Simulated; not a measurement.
# Ti6C: what a guessed cell relaxes into

Where does this trial cell of Ti6C go when cell and atoms are let free?

Method: DFT PBE, scalar-relativistic, plane waves, PAW.

1 further run of the same task is left out (it didn't finish).

## 1. The structure to begin with

The structure is cubic, space group Pm-3m (No. 221). Conventional cell: a = 4.647 Å, b = 4.647 Å, c = 4.647 Å, α = 90.00°, β = 90.00°, γ = 90.00°. Ti (site symmetry 4mm) is surrounded by 5 Ti at 1.92 to 1.93 Å. Around C (site symmetry m-3m) lie 24 Ti at 3.42 Å.

Coordinates:

```
Ti C
1.0
     4.64737    0.00000    0.00000
     0.00000    4.64737    0.00000
     0.00000    0.00000    4.64737
Ti C
6 1
Direct
  0.20700 0.50000 0.50000
  0.50000 0.20700 0.50000
  0.79300 0.50000 0.50000
  0.50000 0.79300 0.50000
  0.50000 0.50000 0.20700
  0.50000 0.50000 0.79300
  0.00000 0.00000 0.00000
```

The cell is invented: species swapped into a database cell of YbB6 (Pm-3m, No. 221), with C on the Yb sites and Ti on the B sites. Lengths come from tabulated atomic sizes and are only a guess.

## 2. The guess as it stands, on a coarse mesh

File input.yaml:

```yaml
crystal:
  lattice:
    - [4.64736794, 0.0, 0.0]
    - [0.0, 4.64736794, 0.0]
    - [0.0, 0.0, 4.64736794]
  atoms:
    - { symbol: Ti, position: [0.207, 0.5, 0.5] }
    - { symbol: Ti, position: [0.5, 0.207, 0.5] }
    - { symbol: Ti, position: [0.793, 0.5, 0.5] }
    - { symbol: Ti, position: [0.5, 0.793, 0.5] }
    - { symbol: Ti, position: [0.5, 0.5, 0.207] }
    - { symbol: Ti, position: [0.5, 0.5, 0.793] }
    - { symbol: C, position: [0.0, 0.0, 0.0] }
basis:
  ecutwfc: 420
kpoints:
  mp_grid: { grid: [4, 4, 4] }
hamiltonian:
  xc: pbe
scf:
  occupations: { method: gaussian, width: 0.1 }
  lower_state_search: "off"
output:
  forces: true
  stress: true
  eigenvalues: true
```

Started as:

```
dft run input.yaml --threads 1 --pin off --max-ram 2048MiB --backend cpu --events-out ev --progress --plain --runs-dir out
```

Standard output, shortened:

```text
[...]
SCF converged after 9 iterations
Free energy (F): -15208.024017 eV
[...]
E sigma→0 (E₀):  -15208.008445 eV
Entropy (-TS):   -0.031144 eV (-4.449 meV/atom)
Fermi energy:    13.759800 eV
[...]
--- Forces (eV/Å), atoms counted from 1 ---
  atom   1  Ti   -14.25480632    -0.00000000     0.00000000
  atom   2  Ti     0.00000000   -14.25480632     0.00000000
  atom   3  Ti    14.25480632     0.00000000     0.00000000
  atom   4  Ti    -0.00000000    14.25480632     0.00000000
  atom   5  Ti     0.00000000     0.00000000   -14.25480632
  atom   6  Ti     0.00000000     0.00000000    14.25480632
  atom   7  C     -0.00000000     0.00000000     0.00000000
[...]
--- Stress (GPa, compression-positive) ---
       92.533600       0.000000       0.000000
        0.000000      92.533600      -0.000000
        0.000000      -0.000000      92.533600
  P = ⅓ Tr σ = 92.5336 GPa (925.336 kbar)
--- Band table (eV; the first three rows and the last of 10) ---
[...]
```

Run time: 3.4 s. Hardware: 1 thread of Arm Neoverse V1, shared host; peak memory 0.35 GiB.

From the probe: pressure 92.5 GPa, largest force 14.25 eV/Å, gap on this mesh none (metal). A guess like this is first relaxed loosely on the coarse mesh.

[end of part 1 of 3]
